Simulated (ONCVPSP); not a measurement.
# Ga: generating and testing an ONCV potential

Task: generate the file, and judge it by its errors in other configurations, its logarithmic derivatives, its ghosts and its cutoff.

Method: ONCVPSP 4.0.1.1 (patched build), PBE, scalar-relativistic.

### Step 1. The design

The settings as typed:

```json
{"element": "gallium (Ga, Z = 31)", "type": "optimised norm-conserving Vanderbilt (ONCV)", "frozen core": "[Ar]", "valence charge": "13", "reference configuration": "3d10 4s2 (charge +1)", "partial waves": "4s: rc 1.75 bohr, ncon 3, nbas 7, qcut 3.8 1/bohr, 2 projectors, debl 1 Ha; p scattering state at 0.24 Ha: rc 1.55 bohr, ncon 4, nbas 7, qcut 4.8 1/bohr, 1 projector; 3d: rc 1.05 bohr, ncon 4, nbas 9, qcut 15.2 1/bohr, 2 projectors, debl 1.4 Ha", "local potential": "polynomial inside 0.65 bohr (lpopt 2, dvloc0 0 Ha)", "core correction": "Teter function, fcfact 3.5, rcfact 1.35"}
```

An earlier all-electron run gives the scale for the radii.

All-electron outer shells of the reference configuration (PBE, scalar-relativistic, ld1.x):

```csv
shell,level (eV),outermost node (bohr),outermost maximum (bohr)
3p,-107.14,0.24,0.56
3d,-27.42,–,0.53
4s,-16.33,0.80,1.85
4p,-9.07,0.87,2.32
```

### Step 2. The generation run

Ga.dat reads:

```
# ATOM AND REFERENCE CONFIGURATION
# atsym  z   nc   nv     iexc    psfile
  Ga 31.00    5    2        4      upf
#
#   n    l    f
    1    0    2.00
    2    0    2.00
    2    1    6.00
    3    0    2.00
    3    1    6.00
    3    2   10.00
    4    0    2.00
#
# PSEUDOPOTENTIAL AND OPTIMIZATION
# lmax
    2
#
#   l,   rc,      ep,       ncon, nbas, qcut
    0    1.75    0.00    3    7    3.80
    1    1.55    0.24    4    7    4.80
    2    1.05    0.00    4    9   15.20
#
# LOCAL POTENTIAL
# lloc, lpopt,  rc(5),   dvloc0
    4    2    0.65    0.00
#
# VANDERBILT-KLEINMAN-BYLANDER PROJECTORs
# l, nproj, debl
    0    2    1.00
    1    1    3.10
    2    2    1.40
#
# MODEL CORE CHARGE
# icmod, fcfact, rcfact
    3    3.50    1.35
#
# LOG DERIVATIVE ANALYSIS
# epsh1, epsh2, depsh
   -3.00    5.00    0.02
#
# OUTPUT GRID
# rlmax, drl
    6.00    0.01
#
# TEST CONFIGURATIONS
# ncnf
    4
# nvcnf
#   n    l    f
    3
    3    2   10.00
    4    0    2.00
    4    1    1.00
#
    2
    3    2   10.00
    4    0    1.00
#
    2
    3    2   10.00
    4    0    0.00
#
    2
    3    2    9.00
    4    0    0.00
#
```

Command:

```
$ oncvpsp.x < Ga.dat > Ga.out
```

What the program wrote to Ga.out (without the consistency checks and plot data):

```text
ONCVPSP  (Optimized Norm-Conservinng Vanderbilt PSeudopotential)
scalar-relativistic version 4.0.1.1, modified

#   n    l    f        energy (Ha)
    1    0    2.00    -3.7625088E+02
    2    0    2.00    -4.6693471E+01
    2    1    6.00    -4.0685720E+01
    3    0    2.00    -5.7478412E+00
    3    1    6.00    -3.9374646E+00
    3    2   10.00    -1.0077564E+00
    4    0    2.00    -6.0019325E-01

Reference configufation results
  iterations    27
  all-electron total energy (Ha)   -1.94372876D+03

Begin loop to  construct optimized pseudo wave functions
and semi-local pseudopoentials for all angular momenta

   Wellstate for l =  0  n =  5
     eigenvalue =   0.3998
     asymptotic potential =   0.8998
     half-point radius =  3.7060

Calculating optimized projector #   1

 for l=   0

    Fraction of norm inside rc  0.312533
    Optimizing pswf for qcut=   3.81 a_B^-1,  ecut=   7.26 Ha
    Residual kinetic energy error=  7.82D-04 Ha

    Energy error per electron        Cutoff
         Ha          eV             Ha
         0.01000     0.27211        4.68
         0.00100     0.02721        7.14
         0.00010     0.00272       32.54
         0.00001     0.00027       57.96

Calculating optimized projector #   2

 for l=   0

    Fraction of norm inside rc  0.155339
    Optimizing pswf for qcut=   3.81 a_B^-1,  ecut=   7.26 Ha
    Residual kinetic energy error=  1.12D-03 Ha

    Energy error per electron        Cutoff
         Ha          eV             Ha
         0.01000     0.27211        5.16
         0.00100     0.02721        7.48
         0.00010     0.00272       27.02
         0.00001     0.00027       73.73

WARNING wellstate: moderately localized bound state found for n= 4 l=  1
WARNING scattering state with energy  0.05000000
WARNING will be used for the first projector

   Wellstate for l =  1  n =  5
     eigenvalue =   0.0500
     asymptotic potential =   0.5500
     half-point radius =  8.2810

Calculating optimized projector #   1

 for l=   1

    Fraction of norm inside rc  0.047945
    Optimizing pswf for qcut=   4.81 a_B^-1,  ecut=  11.56 Ha
    Residual kinetic energy error=  6.22D-04 Ha

    Energy error per electron        Cutoff
         Ha          eV             Ha
         0.01000     0.27211        1.69
         0.00100     0.02721        6.32
         0.00010     0.00272       53.14
         0.00001     0.00027       64.92

   Wellstate for l =  2  n =  4
     eigenvalue =   0.3922
     asymptotic potential =   0.8922
     half-point radius =  3.1721

Calculating optimized projector #   1

 for l=   2

    Fraction of norm inside rc  0.771207
    Optimizing pswf for qcut=  15.18 a_B^-1,  ecut= 115.26 Ha
    Residual kinetic energy error=  3.78D-06 Ha

    Energy error per electron        Cutoff
         Ha          eV             Ha
         0.01000     0.27211       78.52
         0.00100     0.02721       91.88
         0.00010     0.00272      102.42
         0.00001     0.00027      110.77

Calculating optimized projector #   2

 for l=   2

    Fraction of norm inside rc  0.056453
    Optimizing pswf for qcut=  15.18 a_B^-1,  ecut= 115.26 Ha
    Residual kinetic energy error=  1.17D-06 Ha

    Energy error per electron        Cutoff
         Ha          eV             Ha
         0.01000     0.27211       66.15
         0.00100     0.02721       83.43
         0.00010     0.00272       96.76
         0.00001     0.00027      106.68

Construct Vanderbilt / Kleinmman-Bylander projectors

B matrix Hermiticity error, ll=   0
   1   2    5.1977E-05

  Orthonormal projector coefficients  1.0015E+01  7.4261E-01

B matrix Hermiticity error, ll=   2
   1   2    1.7716E-04

  Orthonormal projector coefficients -1.4761E+01 -3.5291E+00

Model core correction analysis
  based on d2Exc/dn_idn_j

d2excae - all-electron derivatives

   -3.056380D-02   -6.815408D-03
   -6.813987D-03   -3.960843D-02

d2excps - pseudofunction derivatives with no core correction

   -4.867926D-02   -7.379623D-03
   -7.377625D-03   -4.123575D-02

rms 2nd derivative error    9.102939E-03

rmatch, rhocmatch    0.5128   54.2040

Teter function model core charge with specified parameters

d2excps - pseudofunction derivatives with core correction

   -4.033721D-02   -7.328449D-03
   -7.326441D-03   -4.122594D-02

rms 2nd derivative error    4.966430E-03

Pseudoatom total energy  -76.032614

Diagnostic tests using Vanderbilt-Kleinman-Bylander pseudopotentials
  1 or more projectors used as specified by nproj input data

   l    rcore       rmatch      e in        delta e   norm test  slope test

   0   1.7582998   1.8116856  -0.6001932   0.0000285   1.0000430   0.9982771
   0   1.7582998   1.8116856   0.3998068   0.0001452   1.0001202   1.0001202

   1   1.5507269   1.5978104   0.0500000   0.0000129   0.9999973   0.9999973

   2   1.0511546   1.0830699  -1.0077564  -0.0000144   1.0001872   1.0002063
   2   1.0511546   1.0830699   0.3922436  -0.0000083   1.0003640   1.0003640

 Testing for bound ghosts
   n   l    E NL Schr. Eq   E Basis Diag.   E Cutoff

       0                       -4.036872     60.28  WARNING - GHOST(-)
   1   0       -0.600165       -0.593963     60.28

       1                       -0.325229     63.13  WARNING - GHOST(-)
       1                       -0.241459     63.13  WARNING - GHOST(-)

   3   2       -1.007771       -1.003765    401.27

 Testing for highly-localized positive-energy ghosts
       l    <radius>/rc     E Basis Diag.   E Cutoff

Test configuration 0

   n   l     f        eae           eps        diff
   1   0  2.0000 -376.25088414
   2   0  2.0000  -46.69347132
   2   1  6.0000  -40.68571976
   3   0  2.0000   -5.74784119
   3   1  6.0000   -3.93746457
   3   2 10.0000   -1.00775638   -1.00777079   -1.44D-05
   4   0  2.0000   -0.60019325   -0.60016477    2.85D-05

    Total energies and differences
      AE_ref= -1.94372876D+03  AE_tst= -1.94372876D+03  dif=  0.00D+00
      PS_ref= -7.60326141D+01  PS_tst= -7.60326141D+01  dif=  5.12D-13
      PSP excitation error= -5.12D-13

Test configuration 1

psatom: WARNING lschvkbb convergence error n,l,iter=   2   1   2
ea(ii),et,emin,emax -3.332417E-01 -3.665658E-01 -3.665658E-01 -3.665658E-01
run_config: WARNING for fully non-local PS atom, stg. 2
 WARNING no output for configuration 2

Test configuration 2

   n   l     f        eae           eps        diff
   1   0  2.0000 -376.70002363
   2   0  2.0000  -47.13262576
   2   1  6.0000  -41.12570041
   3   0  2.0000   -6.19075951
   3   1  6.0000   -4.38038008
   3   2 10.0000   -1.44638641   -1.44289256    3.49D-03
   4   0  1.0000   -0.95804225   -0.95688502    1.16D-03

    Total energies and differences
      AE_ref= -1.94372876D+03  AE_tst= -1.94295231D+03  dif=  7.76D-01
      PS_ref= -7.60326141D+01  PS_tst= -7.52565041D+01  dif=  7.76D-01
      PSP excitation error=  3.43D-04

Test configuration 3

   n   l     f        eae           eps        diff
   1   0  2.0000 -377.19909805
   2   0  2.0000  -47.61802530
   2   1  6.0000  -41.61222923
   3   0  2.0000   -6.67975099
   3   1  6.0000   -4.86901895
   3   2 10.0000   -1.92878097   -1.91911578    9.67D-03

    Total energies and differences
      AE_ref= -1.94372876D+03  AE_tst= -1.94180310D+03  dif=  1.93D+00
      PS_ref= -7.60326141D+01  PS_tst= -7.41100696D+01  dif=  1.92D+00
      PSP excitation error=  3.12D-03

Test configuration 4

   n   l     f        eae           eps        diff
   1   0  2.0000 -378.13684040
   2   0  2.0000  -48.58035047
   2   1  6.0000  -42.57251438
   3   0  2.0000   -7.57272943
   3   1  6.0000   -5.75268303
   3   2  9.0000   -2.78243103   -2.78438541   -1.95D-03

    Total energies and differences
      AE_ref= -1.94372876D+03  AE_tst= -1.93945568D+03  dif=  4.27D+00
      PS_ref= -7.60326141D+01  PS_tst= -7.17671162D+01  dif=  4.27D+00
      PSP excitation error=  7.58D-03
```

It took 4.4 s on 1 thread of Neoverse-N1, shared host.

The projector energies used in the p channel were 0.050 Ha; the program set a typed value aside.

Partial waves on a coarse radial grid (AE all-electron, PS pseudo):

```tsv
r (bohr)	3d AE	3d PS	4s AE	4s PS
0.088	0.1092	0.0232	0.1008	0.0109
0.175	0.4136	0.1599	0.1849	0.0231
0.262	0.7224	0.4365	-0.0076	0.0380
0.350	0.9430	0.7800	-0.2124	0.0574
0.438	1.0613	1.0636	-0.3198	0.0825
0.525	1.0975	1.2025	-0.3256	0.1139
0.612	1.0799	1.1996	-0.2600	0.1520
0.700	1.0293	1.1091	-0.1515	0.1970
0.788	0.9616	0.9956	-0.0246	0.2475
0.875	0.8877	0.8957	0.1036	0.3012
0.962	0.8126	0.8130	0.2252	0.3573
1.050	0.7387	0.7386	0.3364	0.4151
1.138	0.6689	0.6688	0.4334	0.4727
1.225	0.6047	0.6046	0.5144	0.5283
1.312	0.5457	0.5456	0.5812	0.5811
1.400	0.4911	0.4911	0.6351	0.6297
1.487	0.4422	0.4421	0.6760	0.6710
1.575	0.3973	0.3972	0.7062	0.7037
1.662	0.3572	0.3572	0.7263	0.7257
1.750	0.3207	0.3206	0.7380	0.7380
1.838	0.2878	0.2877	0.7422	0.7421
1.925	0.2585	0.2584	0.7400	0.7400
2.012	0.2321	0.2320	0.7325	0.7325
2.100	0.2081	0.2080	0.7204	0.7204
2.188	0.1865	0.1864	0.7045	0.7045
2.275	0.1673	0.1672	0.6858	0.6858
```

Densities times 4π (e/bohr³); a dash where the program caps the true core:

```tsv
r (bohr)	pseudo valence	true core	model core
0.088	0.7259	–	180.2
0.262	27.79	291.9	119.8
0.438	59.04	66.66	50.63
0.612	38.55	37.21	12.64
0.788	16.17	15.06	1.418
0.962	7.419	5.343	0.02601
1.138	3.799	1.779	0.003929
1.312	2.121	0.5898	0.0004167
1.487	1.292	0.1944	0.0001669
1.662	0.8434	0.06428	2.61e-05
1.838	0.5712	0.02128	1.719e-05
2.012	0.3981	0.007196	2.964e-06
2.188	0.28	0.002422	0
```

### Step 3. The configuration tests of the same run

1 test gave no usable energy difference (3d10 4s2 4p1).

Excitation and ionisation energies from 3d10 4s2, with the error of the potential.

```tsv
valence configuration	charge	ΔE all-electron (eV)	error AE − PS (meV)
3d10 4s1	+2	21.128	+9.3
3d10 4s0	+3	52.400	+85
3d9 4s0	+4	116.276	+206
```

### Step 4. Scattering by logarithmic derivatives

Taken from the files of the generation run. The phase is arctan(r·R′/R) of the radial function R, unwrapped, with energies in Ha. A pole is an energy at which the radial function vanishes at the test radius. The pseudo phase is shifted by a multiple of π to meet the all-electron one at the reference energy. Levels narrower than the energy grid can be missing from the poles. The last column is the largest difference on the grid between −0.5 and +0.5 Ha.

| channel | radius (bohr) | reference (Ha) | poles AE | poles PS | window around the reference with phases within 0.05 rad (Ha) | largest difference near zero (rad) |
| --- | --- | --- | --- | --- | --- | --- |
| s | 1.78 | -0.60 | 2.00 | 1.99 | below 4.1 | 0.000 |
| p | 1.57 | 0.05 | 4.52 | -0.28, 4.63 | above -0.2 | 2.821 |
| d | 1.06 | -1.01 | 0.40 | 0.40 | the whole range | 0.000 |

Phases (rad) along the scan:

```tsv
E (Ha)	p AE	p PS	s AE	s PS
-2.98	1.272	4.311	1.167	1.167
-2.54	1.208	4.261	1.089	1.088
-2.10	1.137	4.193	0.962	0.961
-1.66	1.044	4.097	0.728	0.728
-1.22	0.907	3.950	0.257	0.256
-0.78	0.688	3.710	-0.460	-0.459
-0.34	0.316	3.137	-0.967	-0.966
0.10	-0.215	-0.214	-1.220	-1.220
0.54	-0.697	-0.671	-1.358	-1.358
0.98	-1.000	-0.966	-1.445	-1.445
1.42	-1.179	-1.148	-1.508	-1.508
1.86	-1.293	-1.266	-1.557	-1.557
2.30	-1.371	-1.348	-1.599	-1.601
2.74	-1.428	-1.409	-1.641	-1.644
3.18	-1.473	-1.457	-1.683	-1.692
3.62	-1.509	-1.497	-1.734	-1.753
4.06	-1.541	-1.531	-1.799	-1.845
4.50	-1.570	-1.562	-1.898	-2.028
4.94	-1.597	-1.592	-2.075	-2.579
```

### Step 5. Convergence and ghost test

Read off the output, the cutoffs (Ha) at which the residual kinetic energy of the hardest occupied pseudo-wave falls to 1 and 0.1 mHa per electron: 92 Ha and 102 Ha.

The program's own ghost test: GHOST(-) flagged for s at -109.8 eV, p at -6.6 eV (a further GHOST(-) flag falls on a real empty level of the atom); no localised positive-energy state flagged.

Cutoff (Ha) at which the first wave of each channel reaches a given error (Ha per electron):

```tsv
error	s	p	d
1.0e-02	4.7	1.7	78.5
3.2e-03	5.8	2.6	86.0
1.0e-03	7.1	6.3	91.9
3.2e-04	12.2	29.4	97.7
1.0e-04	32.5	53.1	102.4
3.2e-05	42.5	59.6	106.5
1.0e-05	58.0	64.9	110.8
```

### Step 6. What came out

| quantity | value |
| --- | --- |
| cutoffs for 1 and 0.1 mHa per electron, occupied waves | 92 Ha and 102 Ha |
| bound ghosts | s at -109.85 eV, p at -6.57 eV |
| GHOST(+) flags | none at low energy |
| largest test error (AE − PS) | +206 meV, for 3d9 4s0 (1 test unsolved) |
| largest phase difference near zero energy, channels read | 2.821 rad |
| rms error of d²Exc/dn², without and with the model core | 9.10 and 4.97 mHa |
| projector energies reset by the program | p: 0.050 Ha |

What this shows: It has a bound ghost (s, p), a state that the atom doesn't have, and that rules the file out. The worst unpolarised test, 3d9 4s0, is off by 206 meV on 116.3 eV; by total energies transferability rates as fair for so large an energy. That test lies far up in energy; among those under 40 eV, nearer to bonding, the largest error is 9.3 meV. Of the tests 1 gave no usable energy difference, which is a warning in itself. The potential is very hard: the looser tolerance needs 92 Ha. At the looser tolerance the 3d wave is the slowest; 4s needs 7 Ha. Near zero energy the largest phase difference among the channels read is 2.82 rad, in the p channel. A step near π is an extra or missing state, not a misfit of shape. The pseudo curves have a pole with no partner nearby in the atom's: p at -0.28 Ha. These are tests on the free atom; a crystal test is still owed.
